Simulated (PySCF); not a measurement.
# CH9NOSi2: core binding energies at several levels of theory, part 2 of 4

PySCF 2.14.0. Atoms count from 0. The steps go on from the part before.

### 5 Core-electron binding energies: PBE0, X2C

What the job is given:

```
{"job": {"kind": "xps", "xc": "PBE0"}, "charge": 0, "multiplicity": 1}
C     -1.949719    -0.783227    -0.155289
Si    -0.556618    -0.007132     0.837140
N     -0.474988     1.706095     0.559544
Si     1.573990    -0.662496     0.116351
O      2.516261     0.668543     0.534615
H     -2.924406    -0.383843     0.168647
H     -1.831970    -0.569843    -1.228289
H     -1.975232    -1.874838    -0.011434
H     -0.754512    -0.419298     2.273600
H     -1.214433     2.322367     0.879643
H      0.437677     2.131063     0.698966
H      1.622326    -0.895802    -1.367728
H      2.092773    -1.919239     0.752518
H      3.422054     0.675631     0.211649
```

Method: delta-SCF UKS PBE0, pcX-2 on the ionised atom, pcseg-1 elsewhere, spin-free X2C.

What it wrote:

```text
ground state, core basis on atom 0 (C), 154 functions
  cycle   1  E = -753.14863341  |g| = 7.53e-01
  cycle   2  E = -752.99394777  |g| = 1.15e+00
  cycle   3  E = -753.26175599  |g| = 9.64e-02
  cycle   4  E = -753.26346655  |g| = 4.20e-02
  cycle   5  E = -753.26387368  |g| = 6.08e-03
  cycle   6  E = -753.26388109  |g| = 2.90e-03
  cycle   7  E = -753.26388263  |g| = 4.20e-04
  E(ground) = -753.26377823 Eh
hole in C 1s of atom 0
  cycle   1  E = -742.06123929  |g| = 1.51e+00
  cycle   2  E = -741.75271305  |g| = 1.55e+00
  cycle   3  E = -742.59855691  |g| = 2.40e-01
  cycle   4  E = -742.61968006  |g| = 8.23e-02
  cycle   5  E = -742.62240164  |g| = 2.59e-02
  cycle   6  E = -742.62269882  |g| = 3.77e-03
  cycle   7  E = -742.62270938  |g| = 2.08e-03
  cycle   8  E = -742.62271270  |g| = 1.26e-03
  cycle   9  E = -742.62271280  |g| = 3.68e-04
  E(ion) = -742.62259756 Eh   <S^2> = 0.7628   hole on atom = 1.000   binding energy = 289.561 eV
ground state, core basis on atom 1 (Si), 165 functions
  cycle   1  E = -753.33411532  |g| = 2.09e-01
  cycle   2  E = -753.33418643  |g| = 2.91e-02
  cycle   3  E = -753.33420482  |g| = 2.19e-02
  cycle   4  E = -753.33429253  |g| = 4.55e-03
  cycle   5  E = -753.33429672  |g| = 7.48e-04
  cycle   6  E = -753.33429796  |g| = 1.22e-04
  E(ground) = -753.33435760 Eh
hole in Si 1s of atom 1
  cycle   1  E = -684.48707111  |g| = 4.39e+00
  cycle   2  E = -684.87311865  |g| = 1.92e+00
  cycle   3  E = -685.38859063  |g| = 5.85e-01
  cycle   4  E = -685.54719300  |g| = 2.23e-01
  cycle   5  E = -685.56923708  |g| = 8.02e-02
  cycle   6  E = -685.57224420  |g| = 9.08e-03
  cycle   7  E = -685.57227320  |g| = 4.35e-03
  cycle   8  E = -685.57228369  |g| = 6.12e-04
  cycle   9  E = -685.57228369  |g| = 3.48e-04
  E(ion) = -685.57233526 Eh   <S^2> = 0.7519   hole on atom = 1.000   binding energy = 1843.899 eV
hole in Si 2p of atom 1
  cycle   1  E = -749.09861453  |g| = 1.23e+00
  cycle   2  E = -749.10515580  |g| = 9.74e-01
  cycle   3  E = -749.41488396  |g| = 1.87e-01
  cycle   4  E = -749.43166609  |g| = 7.96e-02
  cycle   5  E = -749.43402771  |g| = 3.12e-02
  cycle   6  E = -749.43450975  |g| = 3.43e-03
  cycle   7  E = -749.43451586  |g| = 1.22e-03
  cycle   8  E = -749.43451591  |g| = 4.09e-04
  E(ion) = -749.43454826 Eh   <S^2> = 0.7532   hole on atom = 1.002   binding energy = 106.119 eV
  2p3/2 = 105.891 eV   2p1/2 = 106.508 eV
ground state, core basis on atom 2 (N), 154 functions
  cycle   1  E = -753.27745643  |g| = 7.28e-02
  cycle   2  E = -753.27744415  |g| = 1.78e-02
  cycle   3  E = -753.27741102  |g| = 2.23e-02
  cycle   4  E = -753.27751566  |g| = 1.45e-03
  cycle   5  E = -753.27751506  |g| = 1.15e-04
  E(ground) = -753.27745140 Eh
hole in N 1s of atom 2
  cycle   1  E = -737.74461959  |g| = 1.87e+00
  cycle   2  E = -737.44032055  |g| = 1.84e+00
  cycle   3  E = -738.41905746  |g| = 2.61e-01
  cycle   4  E = -738.44121439  |g| = 5.08e-02
  cycle   5  E = -738.44229807  |g| = 1.95e-02
  cycle   6  E = -738.44249227  |g| = 3.68e-03
  cycle   7  E = -738.44250027  |g| = 1.56e-03
  cycle   8  E = -738.44250060  |g| = 1.04e-03
  cycle   9  E = -738.44250215  |g| = 2.96e-04
  E(ion) = -738.44253584 Eh   <S^2> = 0.7604   hole on atom = 1.000   binding energy = 403.679 eV
ground state, core basis on atom 3 (Si), 165 functions
  cycle   1  E = -753.33487729  |g| = 2.10e-01
  cycle   2  E = -753.33492668  |g| = 3.50e-02
  cycle   3  E = -753.33487859  |g| = 3.41e-02
  cycle   4  E = -753.33510764  |g| = 7.08e-03
  cycle   5  E = -753.33511957  |g| = 5.15e-04
  cycle   6  E = -753.33511977  |g| = 1.03e-04
  E(ground) = -753.33514819 Eh
hole in Si 1s of atom 3
  cycle   1  E = -684.47240901  |g| = 4.38e+00
  cycle   2  E = -684.37772601  |g| = 2.11e+00
  cycle   3  E = -685.09490930  |g| = 8.84e-01
  cycle   4  E = -685.52055460  |g| = 2.67e-01
  cycle   5  E = -685.54465029  |g| = 1.29e-01
  cycle   6  E = -685.55214257  |g| = 1.95e-02
  cycle   7  E = -685.55229199  |g| = 1.02e-02
  cycle   8  E = -685.55233888  |g| = 3.01e-03
  cycle   9  E = -685.55234129  |g| = 9.50e-04
  cycle  10  E = -685.55234234  |g| = 3.37e-04
  E(ion) = -685.55231481 Eh   <S^2> = 0.7519   hole on atom = 1.000   binding energy = 1844.465 eV
hole in Si 2p of atom 3
  cycle   1  E = -749.08442209  |g| = 1.22e+00
  cycle   2  E = -749.11983084  |g| = 9.34e-01
  cycle   3  E = -749.39008629  |g| = 2.22e-01
  cycle   4  E = -749.40916986  |g| = 1.02e-01
  cycle   5  E = -749.41281729  |g| = 2.74e-02
  cycle   6  E = -749.41318523  |g| = 6.13e-03
  cycle   7  E = -749.41320433  |g| = 1.09e-03
  cycle   8  E = -749.41320530  |g| = 4.86e-04
  E(ion) = -749.41319362 Eh   <S^2> = 0.7523   hole on atom = 1.002   binding energy = 106.722 eV
  2p3/2 = 106.481 eV   2p1/2 = 107.098 eV
ground state, core basis on atom 4 (O), 154 functions
  cycle   1  E = -753.29527978  |g| = 9.04e-02
  cycle   2  E = -753.29520041  |g| = 3.28e-02
  cycle   3  E = -753.29512979  |g| = 3.92e-02
  cycle   4  E = -753.29538858  |g| = 1.72e-03
  cycle   5  E = -753.29538889  |g| = 1.97e-04
  E(ground) = -753.29524905 Eh
hole in O 1s of atom 4
  cycle   1  E = -732.72355352  |g| = 2.23e+00
  cycle   2  E = -731.10057796  |g| = 2.42e+00
  cycle   3  E = -733.27303056  |g| = 7.31e-01
  cycle   4  E = -733.48966520  |g| = 3.26e-01
  cycle   5  E = -733.53200689  |g| = 1.04e-01
  cycle   6  E = -733.53658081  |g| = 2.62e-02
  cycle   7  E = -733.53694802  |g| = 6.93e-03
  cycle   8  E = -733.53697207  |g| = 2.20e-03
  cycle   9  E = -733.53697536  |g| = 5.72e-04
  cycle  10  E = -733.53697503  |g| = 1.48e-04
  E(ion) = -733.53667278 Eh   <S^2> = 0.7580   hole on atom = 1.000   binding energy = 537.658 eV
```

Run time: 58 s. Hardware: 1 thread of Arm Neoverse V1, shared host; peak memory 0.64 GiB.

Binding energies by hole, beside the orbital energy of the ground state; the difference holds orbital relaxation and, for a density functional, its self-interaction error:

```csv
hole,stands for,environment,ΔSCF (eV; 2p as the shell's mean),−ε (eV),⟨S²⟩
C1s on C0,C0,methyl carbon bonded to Si,289.56,277.9,0.763
Si1s on Si1,Si1,"silicon bonded to C, N, Si, H",1843.90,1806.4,0.752
Si2p on Si1,Si1,"silicon bonded to C, N, Si, H",106.10,99.2,0.753
N1s on N2,N2,"nitrogen bonded to Si, 2 H",403.68,390.8,0.760
Si1s on Si3,Si3,"silicon bonded to O, Si, 2 H",1844.46,1806.8,0.752
Si2p on Si3,Si3,"silicon bonded to O, Si, 2 H",106.69,99.6,0.752
O1s on O4,O4,"oxygen bonded to Si, H",537.66,523.0,0.758
```

With the spin-orbit splitting: Si1 2p3/2 105.89, 2p1/2 106.51 eV; Si3 2p3/2 106.48, 2p1/2 107.10 eV. The table gives each 2p level as the mean over the whole 2p shell (two parts 2p3/2, one part 2p1/2), which differs a little from the single hole in the log.

### 6 Core holes by ΔSCF: PBE, X2C

Settings changed since step 5:

```diff
@@ -1,2 +1,2 @@
-{"job": {"kind": "xps", "xc": "PBE0"}, "charge": 0, "multiplicity": 1}
+{"job": {"kind": "xps", "xc": "PBE"}, "charge": 0, "multiplicity": 1}
 C     -1.949719    -0.783227    -0.155289
```

Level: delta-SCF UKS PBE, pcX-2 on the ionised atom, pcseg-1 elsewhere, spin-free X2C.

What it wrote:

```text
ground state, core basis on atom 0 (C), 154 functions
  cycle   1  E = -753.01416396  |g| = 9.36e-01
  cycle   2  E = -752.31194038  |g| = 2.01e+00
  cycle   3  E = -753.18348471  |g| = 2.36e-01
  cycle   4  E = -753.19511539  |g| = 1.09e-01
  cycle   5  E = -753.19777621  |g| = 2.20e-02
  cycle   6  E = -753.19792645  |g| = 1.01e-02
  cycle   7  E = -753.19794673  |g| = 2.08e-03
  cycle   8  E = -753.19794661  |g| = 4.76e-04
  E(ground) = -753.19776310 Eh
hole in C 1s of atom 0
  cycle   1  E = -742.00646286  |g| = 1.52e+00
  cycle   2  E = -740.41003079  |g| = 2.22e+00
  cycle   3  E = -742.42143369  |g| = 5.60e-01
  cycle   4  E = -742.46712152  |g| = 5.07e-01
  cycle   5  E = -742.56489835  |g| = 1.04e-01
  cycle   6  E = -742.56985167  |g| = 2.36e-02
  cycle   7  E = -742.57010967  |g| = 1.05e-02
  cycle   8  E = -742.57015128  |g| = 5.05e-03
  cycle   9  E = -742.57016457  |g| = 7.42e-04
  cycle  10  E = -742.57016445  |g| = 2.66e-04
  E(ion) = -742.56997467 Eh   <S^2> = 0.7605   hole on atom = 1.000   binding energy = 289.197 eV
ground state, core basis on atom 1 (Si), 165 functions
  cycle   1  E = -753.26813975  |g| = 2.68e-01
  cycle   2  E = -753.26813594  |g| = 4.65e-02
  cycle   3  E = -753.26804455  |g| = 4.20e-02
  cycle   4  E = -753.26837329  |g| = 1.22e-02
  cycle   5  E = -753.26840433  |g| = 2.78e-03
  cycle   6  E = -753.26840670  |g| = 2.87e-04
  E(ground) = -753.26846632 Eh
hole in Si 1s of atom 1
  cycle   1  E = -684.45465798  |g| = 4.42e+00
  cycle   2  E = -684.12838688  |g| = 2.46e+00
  cycle   3  E = -684.89444426  |g| = 1.01e+00
  cycle   4  E = -685.44741802  |g| = 4.46e-01
  cycle   5  E = -685.51783570  |g| = 2.54e-01
  cycle   6  E = -685.54878501  |g| = 3.37e-02
  cycle   7  E = -685.54906697  |g| = 2.00e-02
  cycle   8  E = -685.54928513  |g| = 3.22e-03
  cycle   9  E = -685.54928853  |g| = 1.57e-03
  cycle  10  E = -685.54929082  |g| = 5.06e-04
  cycle  11  E = -685.54929075  |g| = 6.58e-05
  E(ion) = -685.54935172 Eh   <S^2> = 0.7514   hole on atom = 1.000   binding energy = 1842.731 eV
hole in Si 2p of atom 1
  cycle   1  E = -749.04208091  |g| = 1.24e+00
  cycle   2  E = -748.68334214  |g| = 1.34e+00
  cycle   3  E = -749.31463990  |g| = 3.34e-01
  cycle   4  E = -749.36779912  |g| = 1.71e-01
  cycle   5  E = -749.37805979  |g| = 7.74e-02
  cycle   6  E = -749.38123144  |g| = 1.20e-02
  cycle   7  E = -749.38130554  |g| = 2.58e-03
  cycle   8  E = -749.38130852  |g| = 1.07e-03
  cycle   9  E = -749.38130853  |g| = 4.91e-04
  E(ion) = -749.38134439 Eh   <S^2> = 0.7519   hole on atom = 1.002   binding energy = 105.774 eV
  2p3/2 = 105.540 eV   2p1/2 = 106.164 eV
ground state, core basis on atom 2 (N), 154 functions
  cycle   1  E = -753.21125961  |g| = 9.14e-02
  cycle   2  E = -753.21112101  |g| = 3.15e-02
  cycle   3  E = -753.21085266  |g| = 4.77e-02
  cycle   4  E = -753.21136253  |g| = 5.65e-03
  cycle   5  E = -753.21137137  |g| = 4.49e-04
  E(ground) = -753.21125504 Eh
hole in N 1s of atom 2
  cycle   1  E = -737.68860246  |g| = 1.88e+00
  cycle   2  E = -736.00509910  |g| = 2.47e+00
  cycle   3  E = -738.23023310  |g| = 5.75e-01
  cycle   4  E = -738.30829237  |g| = 4.51e-01
  cycle   5  E = -738.37690334  |g| = 1.59e-01
  cycle   6  E = -738.38771969  |g| = 2.89e-02
  cycle   7  E = -738.38816918  |g| = 8.60e-03
  cycle   8  E = -738.38820065  |g| = 4.20e-03
  cycle   9  E = -738.38821197  |g| = 8.00e-04
  cycle  10  E = -738.38821239  |g| = 2.84e-04
  E(ion) = -738.38824646 Eh   <S^2> = 0.7584   hole on atom = 1.000   binding energy = 403.355 eV
ground state, core basis on atom 3 (Si), 165 functions
  cycle   1  E = -753.26874852  |g| = 2.68e-01
  cycle   2  E = -753.26871635  |g| = 5.02e-02
  cycle   3  E = -753.26846683  |g| = 5.36e-02
  cycle   4  E = -753.26899785  |g| = 1.77e-02
  cycle   5  E = -753.26906608  |g| = 2.09e-03
  cycle   6  E = -753.26906593  |g| = 3.99e-04
  E(ground) = -753.26906328 Eh
hole in Si 1s of atom 3
  cycle   1  E = -684.44064282  |g| = 4.42e+00
  cycle   2  E = -682.59518011  |g| = 2.76e+00
  cycle   3  E = -680.06869855  |g| = 2.63e+00
  cycle   4  E = -685.26939690  |g| = 7.50e-01
  cycle   5  E = -685.24024395  |g| = 8.43e-01
  cycle   6  E = -685.52124208  |g| = 1.19e-01
  cycle   7  E = -685.52726596  |g| = 7.80e-02
  cycle   8  E = -685.52999968  |g| = 2.07e-02
  cycle   9  E = -685.53023810  |g| = 5.17e-03
  cycle  10  E = -685.53025194  |g| = 1.23e-03
  cycle  11  E = -685.53025362  |g| = 4.74e-04
  E(ion) = -685.53016761 Eh   <S^2> = 0.7514   hole on atom = 1.000   binding energy = 1843.269 eV
hole in Si 2p of atom 3
  cycle   1  E = -749.02823480  |g| = 1.23e+00
  cycle   2  E = -747.17849349  |g| = 1.80e+00
  cycle   3  E = -748.92515511  |g| = 9.04e-01
  cycle   4  E = -749.33062817  |g| = 1.88e-01
  cycle   5  E = -749.35021861  |g| = 1.46e-01
  cycle   6  E = -749.35892894  |g| = 5.80e-02
  cycle   7  E = -749.36017808  |g| = 1.98e-02
  cycle   8  E = -749.36034128  |g| = 5.70e-03
  cycle   9  E = -749.36035850  |g| = 1.43e-03
  cycle  10  E = -749.36035916  |g| = 2.96e-04
  E(ion) = -749.36029618 Eh   <S^2> = 0.7515   hole on atom = 1.002   binding energy = 106.363 eV
  2p3/2 = 106.111 eV   2p1/2 = 106.736 eV
ground state, core basis on atom 4 (O), 154 functions
  cycle   1  E = -753.22878005  |g| = 1.13e-01
  cycle   2  E = -753.22839215  |g| = 5.44e-02
  cycle   3  E = -753.22784644  |g| = 7.92e-02
  cycle   4  E = -753.22895038  |g| = 5.99e-03
  cycle   5  E = -753.22896024  |g| = 6.81e-04
  cycle   6  E = -753.22895966  |g| = 2.43e-04
  E(ground) = -753.22874048 Eh
hole in O 1s of atom 4
  cycle   1  E = -732.66533901  |g| = 2.24e+00
  cycle   2  E = -730.13534289  |g| = 2.80e+00
  cycle   3  E = -733.03899768  |g| = 9.37e-01
  cycle   4  E = -733.35646943  |g| = 5.23e-01
  cycle   5  E = -733.46220054  |g| = 1.95e-01
  cycle   6  E = -733.47844978  |g| = 6.45e-02
  cycle   7  E = -733.48080619  |g| = 1.55e-02
  cycle   8  E = -733.48092325  |g| = 5.10e-03
  cycle   9  E = -733.48093936  |g| = 7.14e-04
  cycle  10  E = -733.48093906  |g| = 2.46e-04
  E(ion) = -733.48049411 Eh   <S^2> = 0.7564   hole on atom = 1.000   binding energy = 537.377 eV
```

Run time: 32 s. Hardware: 1 thread of Arm Neoverse V1, shared host; peak memory 0.62 GiB.

The holes in one table. −ε is the ground-state orbital energy:

```csv
hole,stands for,environment,ΔSCF (eV; 2p as the shell's mean),−ε (eV),⟨S²⟩
C1s on C0,C0,methyl carbon bonded to Si,289.20,268.6,0.760
Si1s on Si1,Si1,"silicon bonded to C, N, Si, H",1842.73,1783.2,0.751
Si2p on Si1,Si1,"silicon bonded to C, N, Si, H",105.75,93.7,0.752
N1s on N2,N2,"nitrogen bonded to Si, 2 H",403.35,380.0,0.758
Si1s on Si3,Si3,"silicon bonded to O, Si, 2 H",1843.27,1783.6,0.751
Si2p on Si3,Si3,"silicon bonded to O, Si, 2 H",106.32,94.1,0.751
O1s on O4,O4,"oxygen bonded to Si, H",537.38,510.6,0.756
```

With the spin-orbit splitting: Si1 2p3/2 105.54, 2p1/2 106.16 eV; Si3 2p3/2 106.11, 2p1/2 106.74 eV. The table gives each 2p level as the mean over the whole 2p shell (two parts 2p3/2, one part 2p1/2), which differs a little from the single hole in the log.

(Part 2 of 4 ends here.)
